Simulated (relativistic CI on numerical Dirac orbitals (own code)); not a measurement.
**Re⁺: one ion under different settings**

How much do the settings matter for Re⁺? One ion, several inputs.

Program: relativistic CI on numerical Dirac orbitals (own code) version 3. Level of theory: Dirac-Coulomb-Breit CI, KLI orbitals optimised for each configuration, model QED (radiative potential, 1s self-energy scaled to tabulated hydrogen-like ionisation energies), numerical settings as typed. These are calculated values, not measurements, unless marked.

### 1 Starting point

```
ion            : Re⁺ (Re II)
nuclear charge : 75
electrons      : 74
isotope        : A = 187
```

### 2 Usual settings

The run's settings:

```ini
atom Re  Z=75  charge=1  electrons=74
nucleus A=187  rms_radius_fm=5.3698
hamiltonian dirac-coulomb  breit=on  qed=on  c_scale=1
orbitals kli  potential=per-configuration
slater_scale 1
correlation none
mixing on
grid step=0.0125 r_max=161.8
scf mixing=0.4 start=green max_iterations=150 tolerance=2e-08 node_fill=0.05
configurations
  [Xe] 4f14 5d5 6s
  [Xe] 4f14 5d6
  [Xe] 4f14 5d4 6s2
  [Xe] 4f14 5d5 6p
  [Xe] 4f14 5d5 7s
end
```

The run is started by

```sh
$ python run_levels.py task.json out
```

The settings of every run stand in task.json; they run in order.

The program writes no log. Results of the run, from its result record (rounded, main fields):

```text
{
  "status": "converged",
  "levels [i, E_cm, J2, conf, term, w_term, w_jj]": [
    [0, 0, 6, "5d5 6s", "7S", 0.965, 0.3946],
    [1, 18532.731, 0, "5d5 6s", "5D", 0.3202, 0.2257],
    [2, 18761.363, 4, "5d5 6s", "5D", 0.3698, 0.2249],
    [3, 18855.21, 2, "5d5 6s", "5D", 0.3596, 0.2066],
    [4, 18877.125, 8, "5d6", "5D", 0.5269, 0.2531],
    [5, 18918.602, 6, "5d5 6s", "5D", 0.3818, 0.2392],
    [6, 24245.462, 4, "5d5 6s", "5G", 0.4334, 0.3922],
    [7, 24893.761, 6, "5d5 6s", "5G", 0.7276, 0.4124],
    [8, 24994.359, 4, "5d5 6s", "5S", 0.4448, 0.6927],
    [9, 25690.952, 8, "5d5 6s", "5G", 0.922, 0.4418],
    [10, 25849.333, 12, "5d5 6s", "5G", 0.9533, 0.4476],
    [11, 25980.224, 10, "5d5 6s", "5G", 0.9528, 0.5634],
    [12, 27208.458, 6, "5d5 6s", "5P", 0.3579, 0.3223],
    [13, 28604.142, 0, "5d6", "1S", 0.2612, 0.2044],
    "... 16 more rows left out ..."
  ],
  "total_energy [Ha]": -16677.220314,
  "n_levels_all": 430,
  "overlap": 1.5073e-11,
  "scf_iterations": [14, 13, 13, 12, 13],
  "orbital_energies [Ha]": {"1s": -2626.66, "2s": -455.328, "2p1/2": -435.64, "2p3/2": -382.871, "3s": -105.748, "3p1/2": -96.9708, "3p3/2": -85.5072, "3d3/2": -70.787, "3d5/2": -68.3006, "4s": -22.5262, "4p1/2": -18.859, "4p3/2": -16.1979, "4d3/2": -10.1779, "4d5/2": -9.68615, "4f5/2": -2.1044, "4f7/2": -2.01256, "5s": -3.57198, "5p1/2": -2.46769, "5p3/2": -2.06971, "5d3/2": -0.669843, "5d5/2": -0.636549, "6s": -0.640404},
  "configurations [conf, odd, states, E_av_Ha, breit_Ha, qed_Ha]": [
    ["5d5 6s", 0, 504, -16707.26787, 18.01, 12.26],
    ["5d6", 0, 210, -16707.25857, 18.01, 12.25],
    ["5d4 6s2", 0, 210, -16707.21787, 18.01, 12.26],
    ["5d5 6p", 1, 1512, -16707.08078, 18.01, 12.25],
    ["5d5 7s", 0, 504, -16706.95166, 18.01, 12.25]
  ],
  "scf_steps of the first configuration [iteration, E_Ha, residual, outer_eigenvalue_Ha]": [
    [1, -16677.96253, 3.12, -0.9985],
    [2, -16706.00331, 0.627, -0.6113],
    [3, -16707.02295, 0.271, -0.5508],
    [4, -16707.13137, 0.221, -0.5706],
    [5, -16707.24033, 0.0945, -0.6221],
    [6, -16707.26814, 0.00319, -0.6372],
    [7, -16707.26814, 0.00202, -0.6392],
    [8, -16707.2681, 0.00159, -0.6403],
    [9, -16707.26788, 5.57e-05, -0.6403],
    [10, -16707.26786, 4.56e-05, -0.6404],
    [11, -16707.26787, 2.99e-06, -0.6404],
    [12, -16707.26787, 1.96e-07, -0.6404],
    [13, -16707.26787, 9.1e-08, -0.6404],
    [14, -16707.26787, 6.41e-09, -0.6404]
  ]
}
```

It took 0.98 s on 1 thread, shared host.

### 3 Nuclear radius 5.9068, end of the grid 80.9

The run's settings:

```ini
atom Re  Z=75  charge=1  electrons=74
nucleus A=187  rms_radius_fm=5.9068
hamiltonian dirac-coulomb  breit=on  qed=on  c_scale=1
orbitals kli  potential=per-configuration
slater_scale 1
correlation none
mixing on
grid step=0.0125 r_max=80.9
scf mixing=0.4 start=green max_iterations=150 tolerance=2e-08 node_fill=0.05
configurations
  [Xe] 4f14 5d5 6s
  [Xe] 4f14 5d6
  [Xe] 4f14 5d4 6s2
  [Xe] 4f14 5d5 6p
  [Xe] 4f14 5d5 7s
end
```

Main fields:

```text
{
  "status": "converged",
  "levels [i, E_cm, J2, conf, term, w_term]": [
    [0, 0, 6, "5d5 6s", "7S", 0.965],
    [1, 18533.554, 0, "5d5 6s", "5D", 0.3202],
    [2, 18760.74, 4, "5d5 6s", "5D", 0.3697],
    [3, 18855.419, 2, "5d5 6s", "5D", 0.3596],
    [4, 18874.415, 8, "5d6", "5D", 0.5272],
    [5, 18917.414, 6, "5d5 6s", "5D", 0.3816],
    [6, 24244.338, 4, "5d5 6s", "5G", 0.4324],
    [7, 24893.382, 6, "5d5 6s", "5G", 0.7277],
    "... 22 more rows left out ..."
  ],
  "total_energy [Ha]": -16676.748703,
  "n_levels_all": 430,
  "overlap": 1.50767e-11,
  "scf_iterations": [14, 13, 13, 12, 13],
  "orbital_energies [Ha]": {"1s": -2626.46, "2s": -455.3, "2p1/2": -435.639, "2p3/2": -382.872, "3s": -105.742, "3p1/2": -96.9707, "3p3/2": -85.5075, "3d3/2": -70.7873, "3d5/2": -68.3009, "4s": -22.5247, "4p1/2": -18.859, "4p3/2": -16.198, "4d3/2": -10.178, "4d5/2": -9.68622, "4f5/2": -2.10444, "4f7/2": -2.0126, "5s": -3.57172, "5p1/2": -2.4677, "5p3/2": -2.06974, "5d3/2": -0.669857, "5d5/2": -0.636562, "6s": -0.640379},
  "configurations [conf, odd, states, E_av_Ha, breit_Ha, qed_Ha]": [
    ["5d5 6s", 0, 504, -16706.7856, 18.01, 12.25],
    ["5d6", 0, 210, -16706.77634, 18.01, 12.25],
    ["5d4 6s2", 0, 210, -16706.73557, 18.01, 12.25],
    ["5d5 6p", 1, 1512, -16706.59854, 18.01, 12.25],
    ["5d5 7s", 0, 504, -16706.46942, 18.01, 12.25]
  ],
  "scf_steps of the first configuration [iteration, E_Ha, residual, outer_eigenvalue_Ha]": [
    [1, -16677.48193, 3.12, -0.9985],
    [2, -16705.52119, 0.627, -0.6112],
    [3, -16706.54072, 0.271, -0.5508],
    [4, -16706.64909, 0.221, -0.5705],
    [5, -16706.75807, 0.0945, -0.622],
    [6, -16706.78587, 0.00319, -0.6372],
    [7, -16706.78588, 0.00201, -0.6392],
    [8, -16706.78584, 0.00159, -0.6403],
    [9, -16706.78561, 5.55e-05, -0.6403],
    [10, -16706.7856, 4.57e-05, -0.6404],
    [11, -16706.7856, 2.99e-06, -0.6404],
    [12, -16706.7856, 1.96e-07, -0.6404],
    [13, -16706.7856, 9.1e-08, -0.6404],
    [14, -16706.7856, 6.41e-09, -0.6404]
  ]
}
```

Wall time 0.96 s (1 thread, shared host).

The changed nuclear radius is not that of the isotope named.

### 4 Iteration limit 30

The run's settings:

```ini
atom Re  Z=75  charge=1  electrons=74
nucleus A=187  rms_radius_fm=5.3698
hamiltonian dirac-coulomb  breit=on  qed=on  c_scale=1
orbitals kli  potential=per-configuration
slater_scale 1
correlation none
mixing on
grid step=0.0125 r_max=161.8
scf mixing=0.4 start=green max_iterations=30 tolerance=2e-08 node_fill=0.05
configurations
  [Xe] 4f14 5d5 6s
  [Xe] 4f14 5d6
  [Xe] 4f14 5d4 6s2
  [Xe] 4f14 5d5 6p
  [Xe] 4f14 5d5 7s
end
```

Main fields:

```text
{
  "status": "converged",
  "levels [i, E_cm, J2, conf, term, w_term]": [
    [0, 0, 6, "5d5 6s", "7S", 0.965],
    [1, 18532.731, 0, "5d5 6s", "5D", 0.3202],
    [2, 18761.363, 4, "5d5 6s", "5D", 0.3698],
    [3, 18855.21, 2, "5d5 6s", "5D", 0.3596],
    [4, 18877.125, 8, "5d6", "5D", 0.5269],
    [5, 18918.602, 6, "5d5 6s", "5D", 0.3818],
    [6, 24245.462, 4, "5d5 6s", "5G", 0.4334],
    [7, 24893.761, 6, "5d5 6s", "5G", 0.7276],
    "... 22 more rows left out ..."
  ],
  "total_energy [Ha]": -16677.220314,
  "n_levels_all": 430,
  "overlap": 1.5073e-11,
  "scf_iterations": [14, 13, 13, 12, 13],
  "orbital_energies [Ha]": {"1s": -2626.66, "2s": -455.328, "2p1/2": -435.64, "2p3/2": -382.871, "3s": -105.748, "3p1/2": -96.9708, "3p3/2": -85.5072, "3d3/2": -70.787, "3d5/2": -68.3006, "4s": -22.5262, "4p1/2": -18.859, "4p3/2": -16.1979, "4d3/2": -10.1779, "4d5/2": -9.68615, "4f5/2": -2.1044, "4f7/2": -2.01256, "5s": -3.57198, "5p1/2": -2.46769, "5p3/2": -2.06971, "5d3/2": -0.669843, "5d5/2": -0.636549, "6s": -0.640404},
  "configurations [conf, odd, states, E_av_Ha, breit_Ha, qed_Ha]": [
    ["5d5 6s", 0, 504, -16707.26787, 18.01, 12.26],
    ["5d6", 0, 210, -16707.25857, 18.01, 12.25],
    ["5d4 6s2", 0, 210, -16707.21787, 18.01, 12.26],
    ["5d5 6p", 1, 1512, -16707.08078, 18.01, 12.25],
    ["5d5 7s", 0, 504, -16706.95166, 18.01, 12.25]
  ],
  "scf_steps of the first configuration [iteration, E_Ha, residual, outer_eigenvalue_Ha]": [
    [1, -16677.96253, 3.12, -0.9985],
    [2, -16706.00331, 0.627, -0.6113],
    [3, -16707.02295, 0.271, -0.5508],
    [4, -16707.13137, 0.221, -0.5706],
    [5, -16707.24033, 0.0945, -0.6221],
    [6, -16707.26814, 0.00319, -0.6372],
    [7, -16707.26814, 0.00202, -0.6392],
    [8, -16707.2681, 0.00159, -0.6403],
    [9, -16707.26788, 5.57e-05, -0.6403],
    [10, -16707.26786, 4.56e-05, -0.6404],
    [11, -16707.26787, 2.99e-06, -0.6404],
    [12, -16707.26787, 1.96e-07, -0.6404],
    [13, -16707.26787, 9.1e-08, -0.6404],
    [14, -16707.26787, 6.41e-09, -0.6404]
  ]
}
```

Run time: 0.97 s. Hardware: 1 thread, shared host.

### 5 Node fill 0.2, potential mixing 0.9

Settings: those of step 4 with these lines changed.

```diff
@@ -8,3 +8,3 @@
 grid step=0.0125 r_max=161.8
-scf mixing=0.4 start=green max_iterations=30 tolerance=2e-08 node_fill=0.05
+scf mixing=0.9 start=green max_iterations=150 tolerance=2e-08 node_fill=0.2
 configurations
```

Main fields:

```text
{
  "status": "converged",
  "levels [i, E_cm, J2, conf, term, w_term]": [
    [0, 0, 6, "5d5 6s", "7S", 0.9599],
    [1, 18230.309, 0, "5d5 6s", "5D", 0.3119],
    [2, 18486.941, 4, "5d5 6s", "5D", 0.3689],
    [3, 18610.048, 8, "5d6", "5D", 0.5279],
    [4, 18625.691, 2, "5d5 6s", "5D", 0.359],
    [5, 18661.143, 6, "5d5 6s", "5D", 0.3838],
    [6, 23942.685, 4, "5d5 6s", "5G", 0.5515],
    [7, 24543.264, 6, "5d5 6s", "5G", 0.6724],
    "... 22 more rows left out ..."
  ],
  "total_energy [Ha]": -16677.212663,
  "n_levels_all": 430,
  "overlap": 1.41471e-11,
  "scf_iterations": [26, 16, 24, 16, 18],
  "orbital_energies [Ha]": {"1s": -2625.14, "2s": -454.617, "2p1/2": -434.838, "2p3/2": -382.14, "3s": -105.464, "3p1/2": -96.6641, "3p3/2": -85.226, "3d3/2": -70.4754, "3d5/2": -67.9993, "4s": -22.4401, "4p1/2": -18.768, "4p3/2": -16.1142, "4d3/2": -10.0926, "4d5/2": -9.60342, "4f5/2": -2.03703, "4f7/2": -1.94645, "5s": -3.53859, "5p1/2": -2.43727, "5p3/2": -2.04351, "5d3/2": -0.652462, "5d5/2": -0.620023, "6s": -0.631076},
  "configurations [conf, odd, states, E_av_Ha, breit_Ha, qed_Ha]": [
    ["5d5 6s", 0, 504, -16707.23323, 17.99, 12.25],
    ["5d6", 0, 210, -16707.22437, 17.99, 12.25],
    ["5d4 6s2", 0, 210, -16707.18323, 17.99, 12.25],
    ["5d5 6p", 1, 1512, -16707.04642, 17.99, 12.25],
    ["5d5 7s", 0, 504, -16706.91723, 17.99, 12.25]
  ],
  "scf_steps of the first configuration [iteration, E_Ha, residual, outer_eigenvalue_Ha]": [
    [1, -16677.96253, 3.19, -0.9985],
    [2, -16455.94633, 9.16, -0.383],
    [3, -16705.2621, 0.697, -1.381],
    [4, -16705.8615, 1.16, -1.074],
    [5, -16706.83951, 0.735, -0.9556],
    [6, -16707.02814, 0.578, -0.8509],
    [7, -16707.22809, 0.0647, -0.5394],
    [8, -16707.21838, 0.0807, -0.5335],
    [9, -16707.23155, 0.0489, -0.5565],
    [10, -16707.21338, 0.0817, -0.5522],
    ["...", "...", "...", "..."],
    [17, -16707.23367, 0.0011, -0.6313],
    [18, -16707.23322, 0.00013, -0.6311],
    [19, -16707.23321, 6.02e-05, -0.6311],
    [20, -16707.23352, 0.000541, -0.6311],
    [21, -16707.23323, 9.75e-06, -0.6311],
    [22, -16707.23323, 1.1e-06, -0.6311],
    [23, -16707.23323, 2.23e-07, -0.6311],
    [24, -16707.23323, 5e-08, -0.6311],
    [25, -16707.23323, 2.21e-08, -0.6311],
    [26, -16707.23323, 3.79e-10, -0.6311]
  ]
}
```

Wall time 1.3 s (1 thread, shared host).

### 6 Breit term off, start potential thomas-fermi, end of the grid 80.9

The run's settings:

```ini
atom Re  Z=75  charge=1  electrons=74
nucleus A=187  rms_radius_fm=5.3698
hamiltonian dirac-coulomb  breit=off  qed=on  c_scale=1
orbitals kli  potential=per-configuration
slater_scale 1
correlation none
mixing on
grid step=0.0125 r_max=80.9
scf mixing=0.4 start=thomas-fermi max_iterations=150 tolerance=2e-08 node_fill=0.05
configurations
  [Xe] 4f14 5d5 6s
  [Xe] 4f14 5d6
  [Xe] 4f14 5d4 6s2
  [Xe] 4f14 5d5 6p
  [Xe] 4f14 5d5 7s
end
```

Main fields:

```text
{
  "status": "converged",
  "levels [i, E_cm, J2, conf, term, w_term]": [
    [0, 0, 6, "5d5 6s", "7S", 0.9627],
    [1, 18471.794, 0, "5d5 6s", "5D", 0.3142],
    [2, 18754.706, 4, "5d5 6s", "5D", 0.3696],
    [3, 18849.534, 2, "5d5 6s", "5D", 0.3584],
    [4, 18932.392, 8, "5d6", "5D", 0.5224],
    [5, 18940.657, 6, "5d5 6s", "5D", 0.3841],
    [6, 24158.425, 4, "5d5 6s", "5G", 0.4373],
    [7, 24833.775, 6, "5d5 6s", "5G", 0.7053],
    "... 22 more rows left out ..."
  ],
  "total_energy [Ha]": -16695.232265,
  "n_levels_all": 430,
  "overlap": 1.50737e-11,
  "scf_iterations": [13, 12, 13, 12, 12],
  "orbital_energies [Ha]": {"1s": -2626.66, "2s": -455.328, "2p1/2": -435.64, "2p3/2": -382.871, "3s": -105.748, "3p1/2": -96.9708, "3p3/2": -85.5072, "3d3/2": -70.787, "3d5/2": -68.3006, "4s": -22.5262, "4p1/2": -18.859, "4p3/2": -16.1979, "4d3/2": -10.1779, "4d5/2": -9.68615, "4f5/2": -2.1044, "4f7/2": -2.01256, "5s": -3.57198, "5p1/2": -2.46769, "5p3/2": -2.06971, "5d3/2": -0.669843, "5d5/2": -0.636549, "6s": -0.640404},
  "configurations [conf, odd, states, E_av_Ha, breit_Ha, qed_Ha]": [
    ["5d5 6s", 0, 504, -16707.26787, 0, 12.26],
    ["5d6", 0, 210, -16707.25857, 0, 12.25],
    ["5d4 6s2", 0, 210, -16707.21787, 0, 12.26],
    ["5d5 6p", 1, 1512, -16707.08078, 0, 12.25],
    ["5d5 7s", 0, 504, -16706.95166, 0, 12.25]
  ],
  "scf_steps of the first configuration [iteration, E_Ha, residual, outer_eigenvalue_Ha]": [
    [1, -16706.29434, 0.56, -0.4739],
    [2, -16707.09279, 0.128, -0.5352],
    [3, -16707.23705, 0.0522, -0.5934],
    [4, -16707.25944, 0.0305, -0.6151],
    [5, -16707.26878, 0.00506, -0.642],
    [6, -16707.26809, 0.00156, -0.641],
    [7, -16707.26795, 0.000553, -0.6403],
    [8, -16707.26786, 5.78e-05, -0.6404],
    [9, -16707.2679, 0.000188, -0.6404],
    [10, -16707.26787, 4.34e-06, -0.6404],
    [11, -16707.26787, 7.53e-07, -0.6404],
    [12, -16707.26787, 8.89e-08, -0.6404],
    [13, -16707.26787, 4.79e-09, -0.6404]
  ]
}
```

Run time: 0.83 s. Hardware: 1 thread, shared host.

### 7 Nuclear radius 536.98

The run's settings:

```ini
atom Re  Z=75  charge=1  electrons=74
nucleus A=187  rms_radius_fm=536.9800
hamiltonian dirac-coulomb  breit=on  qed=on  c_scale=1
orbitals kli  potential=per-configuration
slater_scale 1
correlation none
mixing on
grid step=0.0125 r_max=161.8
scf mixing=0.4 start=green max_iterations=83 tolerance=2e-08 node_fill=0.05
configurations
  [Xe] 4f14 5d5 6s
  [Xe] 4f14 5d6
  [Xe] 4f14 5d4 6s2
  [Xe] 4f14 5d5 6p
  [Xe] 4f14 5d5 7s
end
```

Main fields:

```text
{
  "status": "converged",
  "levels [i, E_cm, J2, conf, term, w_term]": [
    [0, 0, 8, "5d6", "5D", 0.9109],
    [1, 3109.6422, 6, "5d6", "5D", 0.9502],
    [2, 3866.6277, 4, "5d6", "5D", 0.8419],
    [3, 5092.915, 2, "5d6", "5D", 0.8924],
    [4, 5455.4939, 0, "5d6", "5D", 0.8807],
    [5, 7561.611, 6, "5d5 6s", "7S", 0.9449],
    [6, 13795.269, 8, "5d6", "3H", 0.2941],
    [7, 15657.095, 4, "5d6", "3P", 0.7022],
    "... 22 more rows left out ..."
  ],
  "total_energy [Ha]": -14671.776446,
  "n_levels_all": 430,
  "overlap": 1.31152e-11,
  "scf_iterations": [12, 13, 12, 12, 14],
  "orbital_energies [Ha]": {"1s": -1821.99, "2s": -343.944, "2p1/2": -424.644, "2p3/2": -386.057, "3s": -80.4962, "3p1/2": -94.3262, "3p3/2": -86.3523, "3d3/2": -72.1663, "3d5/2": -69.6095, "4s": -16.3644, "4p1/2": -18.2241, "4p3/2": -16.3973, "4d3/2": -10.4592, "4d5/2": -9.95074, "4f5/2": -2.24196, "4f7/2": -2.14489, "5s": -2.45307, "5p1/2": -2.33059, "5p3/2": -2.05607, "5d3/2": -0.628216, "5d5/2": -0.591114, "6s": -0.43722},
  "configurations [conf, odd, states, E_av_Ha, breit_Ha, qed_Ha]": [
    ["5d5 6s", 0, 504, -14687.44863, 12.4, 3.511],
    ["5d6", 0, 210, -14687.56932, 12.4, 3.511],
    ["5d4 6s2", 0, 210, -14687.23468, 12.4, 3.511],
    ["5d5 6p", 1, 1512, -14687.36138, 12.4, 3.511],
    ["5d5 7s", 0, 504, -14687.21177, 12.4, 3.511]
  ],
  "scf_steps of the first configuration [iteration, E_Ha, residual, outer_eigenvalue_Ha]": [
    [1, -14665.78326, 2.86, -0.7229],
    [2, -14686.75049, 0.47, -0.4886],
    [3, -14687.34258, 0.142, -0.4443],
    [4, -14687.44625, 0.0777, -0.4462],
    [5, -14687.44578, 0.0175, -0.4381],
    [6, -14687.4498, 0.0125, -0.4388],
    [7, -14687.44898, 0.00311, -0.4376],
    [8, -14687.44863, 0.000148, -0.4373],
    [9, -14687.44864, 0.000121, -0.4372],
    [10, -14687.44863, 1.71e-06, -0.4372],
    [11, -14687.44863, 2.05e-07, -0.4372],
    [12, -14687.44863, 8.07e-09, -0.4372]
  ]
}
```

It took 0.94 s on 1 thread, shared host.

A bad setting: its result is shown only for the comparison.

### 8 Comparison

| setting | total energy less usual (Ha) | largest shift of a level among the lowest eight of both runs, same label and place (cm⁻¹) | SCF iterations | time | lowest level | kind of change |
| --- | --- | --- | --- | --- | --- | --- |
| usual | 0 | 0 | 65 | 0.98 s | 5d5 6s 7S3 | - |
| nuclear radius 5.9068, end of the grid 80.9 | 0.472 | 2.71 | 65 | 0.96 s | 5d5 6s 7S3 | unphysical constant |
| iteration limit 30 | 0 | 0 | 65 | 0.97 s | 5d5 6s 7S3 | numerical |
| node fill 0.2, potential mixing 0.9 | 0.00765 | 350 | 100 | 1.3 s | 5d5 6s 7S3 | numerical |
| Breit term off, start potential thomas-fermi, end of the grid 80.9 | -18 | 87.0 | 62 | 0.83 s | 5d5 6s 7S3 | model term |
| nuclear radius 536.98 | 2.01e+03 | 26400 | 63 | 0.94 s | 5d6 5D4 | unsound |

### 9 Outcome

| quantity | value |
| --- | --- |
| lowest level, usual settings | 5d5 6s 7S3 |
| total energy | -16677.2203 Ha |
| first excitation | 18532.7 cm⁻¹ |

The lowest level changes under «nuclear radius 536.98». Among the runs whose levels can be followed, they move most under «nuclear radius 536.98» (unsound), by up to 26400 cm⁻¹. No visible change in the result comes from «iteration limit 30». «Node fill 0.2, potential mixing 0.9» costs 100 SCF iterations against 65. Only the listed configurations are in the model. Near neutrality, missing correlation can shift configurations against each other by thousands of cm⁻¹.
